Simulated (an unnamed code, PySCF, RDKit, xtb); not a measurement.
# C4H5NO2: ranking a sample of isomers, part 2 of 2

A sample of isomers of C4H5NO2 is drawn. Aim: find which of them has the lowest free energy at 298.15 K, then its properties. The sample is small against all isomers, and the most stable one of this formula need not be in it.

xtb, the unnamed code and PySCF; isolated molecules. Earlier steps stand in the parts before.

### 12 The ranking

Energies in kcal/mol from c816a; G adds the thermal terms to the CCSD(T)/def2-SVP + MP2/def2-TZVPP - MP2/def2-SVP energy. The columns left of the relaxed level are at the tight-binding geometries.

| label | SMILES | spin | GFN2-xTB | HF/STO-3G | r2SCAN-D4/def2-SVP | PBE0-D3(BJ)/def2-SVP | HF/def2-SVP | MP2/def2-SVP | CCSD(T)/def2-SVP + MP2/def2-TZVPP - MP2/def2-SVP | G | share at equilibrium | T1 |
| --- | --- | --- | --- | --- | --- | --- | --- | --- | --- | --- | --- | --- |
| c816a | N#CCCOC=O | singlet | 0.0 | 0.0 | 0.0 | 0.0 | 0.0 | 0.0 | 0.0 | 0.0 | 100.0 % | 0.015 |
| c221b | NC(=O)/C=C\C=O | singlet | 7.0 | 40.5 | -5.0 | -4.2 | 6.5 | 7.4 | 5.0 | 5.3 | < 0.1 % | 0.017 |
| c198a | OCc1cnco1 | singlet | -17.9 | -1.0 | 5.4 | 3.3 | 18.6 | 14.0 | 10.6 | 12.6 | < 0.1 % | 0.013 |

Lowest found: c816a, `N#CCCOC=O`, a singlet. Bond lengths: C1–C2 1.458 Å, C2–C3 1.525 Å, C1–N5 1.157 Å, C3–O6 1.420 Å, C4–O6 1.334 Å, C4–O7 1.197 Å, C2–H8 1.102 Å, C2–H9 1.101 Å, C3–H10 1.097 Å, C3–H11 1.100 Å, C4–H12 1.109 Å. Some angles: C1–C2–C3 113.3°, C2–C1–N5 179.6°, C2–C3–O6 112.2°, C3–O6–C4 116.6°, O6–C4–O7 125.3°, C1–C2–H8 108.7°, C1–C2–H9 109.2°, C3–C2–H8 108.9°, C3–C2–H9 109.5°, C2–C3–H10 111.0°.

```xyz
12

C     1.6093   -0.4173   -1.2928
C     1.1075   -1.0169   -0.0627
C    -0.2440   -1.7023   -0.2321
C    -1.7518    0.0475    0.1606
N     2.0011    0.0544   -2.2737
O    -1.2382   -0.8130   -0.7195
O    -1.4364    0.1299    1.3127
H     1.8412   -1.7578    0.2942
H     1.0311   -0.2400    0.7138
H    -0.1862   -2.5091   -0.9738
H    -0.5559   -2.1152    0.7390
H    -2.5180    0.6718   -0.3419
```

### 13 Density, orbitals and dipole (PBE0/def2-SVPD)

input.yaml

```yaml
crystal:
  periodic: [false, false, false]
  atoms:
    - symbol: C
      position_ang: [1.609307, -0.417284, -1.292799]
    - symbol: C
      position_ang: [1.107453, -1.016884, -0.062684]
    - symbol: C
      position_ang: [-0.244037, -1.702312, -0.232097]
    - symbol: C
      position_ang: [-1.751818, 0.047511, 0.160595]
    - symbol: "N"
      position_ang: [2.001088, 0.054368, -2.273659]
    - symbol: O
      position_ang: [-1.238208, -0.812984, -0.719529]
    - symbol: O
      position_ang: [-1.436351, 0.129887, 1.312680]
    - symbol: H
      position_ang: [1.841154, -1.757758, 0.294169]
    - symbol: H
      position_ang: [1.031054, -0.239963, 0.713848]
    - symbol: H
      position_ang: [-0.186158, -2.509066, -0.973820]
    - symbol: H
      position_ang: [-0.555941, -2.115162, 0.739045]
    - symbol: H
      position_ang: [-2.518030, 0.671754, -0.341883]
basis:
  gaussian:
    orbitals: def2-SVPD
hamiltonian:
  xc: pbe0
output: {forces: true, orbitals: {seedname: orbitals}}
```

The run is started by

```
$ dft run input.yaml --threads 2 --pin off --max-ram 4350MiB --events-out events.jsonl --progress --plain --runs-dir runs
```

Output, cut to the lines that bear on the results:

```text
Warning: RAYON_NUM_THREADS=2 ignored (pool sized by the plan → 2); use --threads N
Functional definition: PBE0
  name "PBE0"
[...]
1541 factors; their error is unknown
[...]
mean field -9795.13057549 eV, -359.9644092715 hartree, gradient 2.9e-5 eV, S^2 0.000000; 0 other end points of the search recorded, 0 dependent functions left out
[...]
reference -9795.13061368 eV, -359.9644106747 hartree; 26, 26 occupied and 160, 160 virtual orbitals, 1541 factors
[...]
Atom 7 at     1.841154    -1.757758     0.294169 Å, force    -0.031367     0.015798    -0.013483 eV/Å
Atom 8 at     1.031054    -0.239963     0.713848 Å, force     0.021301    -0.021251    -0.037572 eV/Å
Atom 9 at    -0.186158    -2.509066    -0.973820 Å, force    -0.014460     0.052216     0.039096 eV/Å
Atom 10 at    -0.555941    -2.115162     0.739045 Å, force    -0.001601     0.029771    -0.055874 eV/Å
Atom 11 at    -2.518030     0.671754    -0.341883 Å, force     0.061530    -0.031337     0.078276 eV/Å
Dipole moment:    -0.244718    -0.512497     0.366778 e Å
```

Run time: 6.3 s. Hardware: 2 threads of Intel Xeon at 2.70GHz, shared host.

### 14 Electronic excitations (TD-PBE0/def2-SVPD)

An in-house driver calls PySCF's response routines at TD-PBE0/def2-SVPD; it has no typed input.

Output:

```text
coarse grid: 10680 points
cycle   1  E = -359.7465756387  dE =  1.057e+00  |g| = 8.735e-01  |ddm| = 4.573e+00
cycle   2  E = -359.2851847146  dE =  4.614e-01  |g| = 1.749e+00  |ddm| = 2.509e+00
cycle   3  E = -359.8916620898  dE = -6.065e-01  |g| = 2.484e-01  |ddm| = 1.786e+00
cycle   4  E = -359.9024899630  dE = -1.083e-02  |g| = 8.817e-02  |ddm| = 2.824e-01
cycle   5  E = -359.9039151844  dE = -1.425e-03  |g| = 1.799e-02  |ddm| = 9.146e-02
cycle   6  E = -359.9039602572  dE = -4.507e-05  |g| = 1.134e-02  |ddm| = 2.872e-02
cycle   7  E = -359.9039855643  dE = -2.531e-05  |g| = 2.661e-03  |ddm| = 1.203e-02
cycle   8  E = -359.9039870574  dE = -1.493e-06  |g| = 4.435e-04  |ddm| = 3.194e-03
final grid: 105104 points
cycle   9  E = -359.9644074218  dE = -2.168e-05  |g| = 1.080e-02  |ddm| = 8.128e-02
cycle  10  E = -359.9643813379  dE =  2.608e-05  |g| = 1.619e-02  |ddm| = 2.485e-02
cycle  11  E = -359.9644295240  dE = -4.819e-05  |g| = 1.576e-03  |ddm| = 1.420e-02
cycle  12  E = -359.9644299938  dE = -4.698e-07  |g| = 4.410e-04  |ddm| = 1.675e-03
cycle  13  E = -359.9644300289  dE = -3.509e-08  |g| = 1.270e-04  |ddm| = 5.202e-04
cycle  14  E = -359.9644300321  dE = -3.191e-09  |g| = 3.652e-05  |ddm| = 1.719e-04
cycle  15  E = -359.9644300323  dE = -2.442e-10  |g| = 1.888e-05  |ddm| = 6.579e-05
converged SCF energy = -359.9644300323

Static polarisability (au): isotropic 57.614, principal 49.108 56.395 67.341

Singlet excitations
state   eV       nm        f      main configurations
  1   5.8972    210.2   0.00141   H->L 0.95
  2   7.6220    162.7   0.00095   H-2->L+1 0.31, H->L+1 0.16, H-2->L+3 0.16
  3   7.7976    159.0   0.03742   H-1->L 0.71, H->L+1 0.15
  4   7.9782    155.4   0.01702   H-2->L+2 0.29, H->L+1 0.20, H-1->L+1 0.17
  5   8.0557    153.9   0.02368   H-1->L+2 0.33, H-3->L+2 0.14, H-1->L 0.14
  6   8.0755    153.5   0.00255   H-2->L 0.60, H->L+1 0.12
  7   8.1390    152.3   0.00313   H-2->L 0.31, H->L+1 0.18, H-1->L+1 0.12
  8   8.3998    147.6   0.03001   H-3->L 0.43, H-5->L 0.36, H-4->L 0.08

Triplet excitations (Tamm-Dancoff, eV): 5.3047 6.0245 6.2249
```

The roots found:

| excited state | energy (eV) | strength |
| --- | --- | --- |
| 1 | 5.897 | 0.0014 |
| 2 | 7.622 | 0.0009 |
| 3 | 7.798 | 0.0374 |
| 4 | 7.978 | 0.0170 |
| 5 | 8.056 | 0.0237 |
| 6 | 8.075 | 0.0026 |
| 7 | 8.139 | 0.0031 |
| 8 | 8.400 | 0.0300 |

### 15 NMR shieldings (GIAO PBE0/pcSseg-1)

An in-house driver calls PySCF's response routines at GIAO PBE0/pcSseg-1; it has no typed input.

Output:

```text
coarse grid: 10680 points
cycle   1  E = -359.9503699285  dE =  1.111e+00  |g| = 9.119e-01  |ddm| = 3.117e+00
cycle   2  E = -359.4914666569  dE =  4.589e-01  |g| = 1.780e+00  |ddm| = 1.671e+00
cycle   3  E = -360.1000404195  dE = -6.086e-01  |g| = 2.665e-01  |ddm| = 1.212e+00
cycle   4  E = -360.1121592894  dE = -1.212e-02  |g| = 9.357e-02  |ddm| = 2.020e-01
cycle   5  E = -360.1136717832  dE = -1.512e-03  |g| = 2.042e-02  |ddm| = 6.067e-02
cycle   6  E = -360.1137282945  dE = -5.651e-05  |g| = 1.268e-02  |ddm| = 1.940e-02
cycle   7  E = -360.1137588813  dE = -3.059e-05  |g| = 2.956e-03  |ddm| = 8.552e-03
cycle   8  E = -360.1137606261  dE = -1.745e-06  |g| = 4.750e-04  |ddm| = 2.030e-03
final grid: 105104 points
cycle   9  E = -360.1754760350  dE = -1.887e-05  |g| = 1.180e-02  |ddm| = 2.110e-02
cycle  10  E = -360.1754473302  dE =  2.870e-05  |g| = 1.751e-02  |ddm| = 1.525e-02
cycle  11  E = -360.1755006224  dE = -5.329e-05  |g| = 1.738e-03  |ddm| = 9.063e-03
cycle  12  E = -360.1755011602  dE = -5.379e-07  |g| = 4.647e-04  |ddm| = 1.167e-03
cycle  13  E = -360.1755011976  dE = -3.735e-08  |g| = 1.298e-04  |ddm| = 3.513e-04
cycle  14  E = -360.1755012007  dE = -3.055e-09  |g| = 5.035e-05  |ddm| = 1.103e-04
cycle  15  E = -360.1755012011  dE = -4.384e-10  |g| = 2.445e-05  |ddm| = 4.724e-05
converged SCF energy = -360.1755012011

GIAO shielding tensors (ppm)
atom      isotropic    diamagn.    paramagn.     s11        s22        s33       span
  0 C       62.369     260.736    -198.367    -54.466    -49.582    291.154    345.620
  1 C      166.474     250.466     -83.992    149.389    170.002    180.032     30.644
  2 C      123.895     244.854    -120.959     91.050    123.148    157.488     66.437
  3 C       19.134     249.811    -230.676    -84.993     65.992     76.403    161.396
  4 N      -43.144     339.581    -382.726   -225.016   -211.666    307.249    532.266
  5 O      120.919     399.256    -278.336    -60.332    193.609    229.481    289.812
  6 O     -116.952     402.049    -519.000   -399.814   -255.156    304.116    703.930
  7 H       29.309      27.196       2.114     24.269     27.981     35.677     11.408
  8 H       28.136      31.202      -3.067     23.390     28.188     32.829      9.439
  9 H       27.445      28.049      -0.603     22.869     27.066     32.401      9.532
 10 H       26.773      29.269      -2.497     23.146     26.189     30.983      7.837
 11 H       23.393      27.539      -4.146     19.217     23.333     27.628      8.411
```

Isotropic shieldings, averaged over atoms that the bond graph makes equivalent (absolute, not shifts):

| atoms | shielding (ppm) |
| --- | --- |
| C1 | 62.4 |
| C2 | 166.5 |
| C3 | 123.9 |
| C4 | 19.1 |
| N5 | -43.1 |
| O6 | 120.9 |
| O7 | -117.0 |
| H8, H9 | 28.72 |
| H10, H11 | 27.11 |
| H12 | 23.39 |

### 16 The cation at the same geometry (PBE0/def2-SVPD)

input.yaml

```yaml
crystal:
  periodic: [false, false, false]
  atoms:
    - {symbol: C, position_ang: [1.609307, -0.417284, -1.292799]}
    - {symbol: C, position_ang: [1.107453, -1.016884, -0.062684]}
    - {symbol: C, position_ang: [-0.244037, -1.702312, -0.232097]}
    - {symbol: C, position_ang: [-1.751818, 0.047511, 0.160595]}
    - {symbol: N, position_ang: [2.001088, 0.054368, -2.273659]}
    - {symbol: O, position_ang: [-1.238208, -0.812984, -0.719529]}
    - {symbol: O, position_ang: [-1.436351, 0.129887, 1.312680]}
    - {symbol: H, position_ang: [1.841154, -1.757758, 0.294169]}
    - {symbol: H, position_ang: [1.031054, -0.239963, 0.713848]}
    - {symbol: H, position_ang: [-0.186158, -2.509066, -0.973820]}
    - {symbol: H, position_ang: [-0.555941, -2.115162, 0.739045]}
    - {symbol: H, position_ang: [-2.518030, 0.671754, -0.341883]}
basis:
  gaussian:
    orbitals: def2-SVPD
total_charge: 1
magnetization:
  spin_polarized: true
  initial_magnetization: 1
hamiltonian:
  xc: {name: PBE0}
```

The run is started by

```
$ dft run input.yaml --threads 2 --pin off --max-ram 4350MiB --events-out events.jsonl --progress --plain --runs-dir runs
```

Output, cut to the lines that bear on the results:

```text
Warning: RAYON_NUM_THREADS=2 ignored (pool sized by the plan → 2); use --threads N
[... 2 set-up lines as earlier in the session ...]
[...]
1541 factors; their error is unknown
[...]
mean field -9784.11938519 eV, -359.5597554914 hartree, gradient 1.1e-5 eV, S^2 0.759535; 7 other end points of the search recorded, 0 dependent functions left out
reference -9784.11942586 eV, -359.5597569859 hartree; 26, 25 occupied and 160, 161 virtual orbitals, 1541 factors
Total energy: -9784.11942586 eV, -359.5597569859 hartree
```

It took 21 s on 2 threads of Intel Xeon at 2.70GHz, shared host; peak memory 0.64 GiB.

Difference from the parent: 11.01 eV.

### 17 The anion at the same geometry (PBE0/def2-SVPD)

input.yaml: that of step 16 with these lines changed.

```diff
@@ -18,3 +18,3 @@
     orbitals: def2-SVPD
-total_charge: 1
+total_charge: -1
 magnetization:
@@ -24 +24,3 @@
   xc: {name: PBE0}
+scf:
+  lower_state_search: "off"
```

The run is started by

```
$ dft run input.yaml --threads 2 --pin off --max-ram 4350MiB --events-out events.jsonl --progress --plain --runs-dir runs
```

Output, cut to the lines that bear on the results:

```text
Warning: RAYON_NUM_THREADS=2 ignored (pool sized by the plan → 2); use --threads N
[... 2 set-up lines as earlier in the session ...]
[...]
1541 factors; their error is unknown
[...]
mean field -9793.94327707 eV, -359.9207768593 hartree, gradient 5.9e-6 eV, S^2 0.751731; 0 other end points of the search recorded, 0 dependent functions left out
reference -9793.94331495 eV, -359.9207782514 hartree; 27, 26 occupied and 159, 160 virtual orbitals, 1541 factors
Total energy: -9793.94331495 eV, -359.9207782514 hartree
Checks for a lower state left out: stability, starts, cluster_reference, orbital_swaps, neighbouring_geometries, increment
```

It took 7.2 s on 2 threads of Intel Xeon at 2.70GHz, shared host.

Parent less the species with the added electron: -1.19 eV. The extra electron isn't bound at this geometry, so the number measures the basis, not the molecule.

### 18 The triplet at the same geometry (PBE0/def2-SVPD)

input.yaml: that of step 17 with these lines changed.

```diff
@@ -7,3 +7,3 @@
     - {symbol: C, position_ang: [-1.751818, 0.047511, 0.160595]}
-    - {symbol: N, position_ang: [2.001088, 0.054368, -2.273659]}
+    - {symbol: "N", position_ang: [2.001088, 0.054368, -2.273659]}
     - {symbol: O, position_ang: [-1.238208, -0.812984, -0.719529]}
@@ -18,9 +18,7 @@
     orbitals: def2-SVPD
-total_charge: -1
 magnetization:
   spin_polarized: true
-  initial_magnetization: 1
+  initial_magnetization: 2
+total_charge: 0
 hamiltonian:
   xc: {name: PBE0}
-scf:
-  lower_state_search: "off"
```

The run is started by

```
$ dft run input.yaml --threads 2 --pin off --max-ram 4350MiB --events-out events.jsonl --progress --plain --runs-dir runs
```

Output, cut to the lines that bear on the results:

```text
Warning: RAYON_NUM_THREADS=2 ignored (pool sized by the plan → 2); use --threads N
[... 2 set-up lines as earlier in the session ...]
[...]
1541 factors; their error is unknown
[...]
mean field -9789.85056670 eV, -359.7703725270 hartree, gradient 2.2e-5 eV, S^2 2.006454; 2 other end points of the search recorded, 0 dependent functions left out
reference -9789.85060561 eV, -359.7703739571 hartree; 27, 25 occupied and 159, 161 virtual orbitals, 1541 factors
Total energy: -9789.85060561 eV, -359.7703739571 hartree
```

Wall time 11 s (2 threads of Intel Xeon at 2.70GHz, shared host); peak memory 0.65 GiB.

It lies 5.28 eV above the singlet.

### 19 Results

The summary covers parts 1 to 2.

```
                                           quantity                                                                     value
                             lowest structure found                                                        N#CCCOC=O, singlet
                                      next finalist                         NC(=O)/C=C\C=O, singlet, 5.3 kcal/mol higher in G
          share at equilibrium, among the finalists                                                                   100.0 %
                                             funnel  28 starts, 28 minima at GFN2-xTB, 18 screening runs, 4 relaxed, 3 ranked
                     dipole moment (PBE0/def2-SVPD)                                                                    3.25 D
                       HOMO energy (PBE0/def2-SVPD)                                                                  -8.88 eV
                       LUMO energy (PBE0/def2-SVPD)                                                                  -0.58 eV
                     HOMO–LUMO gap (PBE0/def2-SVPD)                                                                   8.30 eV
              lowest excitation (TD-PBE0/def2-SVPD)                                                       5.90 eV (f = 0.001)
       strongest of the states computed, same level                                                       7.80 eV (f = 0.037)
lowest triplet excitation, same level, Tamm-Dancoff                                                                   5.30 eV
                         vertical ionisation energy                                                                  11.01 eV
                         vertical electron affinity                        -1.19 eV (unbound: the value depends on the basis)
                      vertical triplet less singlet                                                                  +5.28 eV
```

The search ends on `N#CCCOC=O`. The margin of 5.3 kcal/mol over the next finalist is beyond the usual error of the last level; it says nothing of structures that weren't ranked. HF/def2-SVP and MP2/def2-SVP already put its bonding pattern lowest among the structures in one piece; GFN2-xTB and HF/STO-3G favour the singlet OCc1cnco1; r2SCAN-D4/def2-SVP and PBE0-D3(BJ)/def2-SVP favour the singlet NC(=O)/C=C\C=O. 4 minima inside the window were never screened. The search is not exhaustive (a finite list of starts, one conformer a finalist), so a lower isomer can't be ruled out. Only 14 drawn patterns were tried, so whole families of isomers are missing, and the result ranks this sample alone. The lowest isomer need not be the one that is made and kept in a bottle, which depends on barriers.
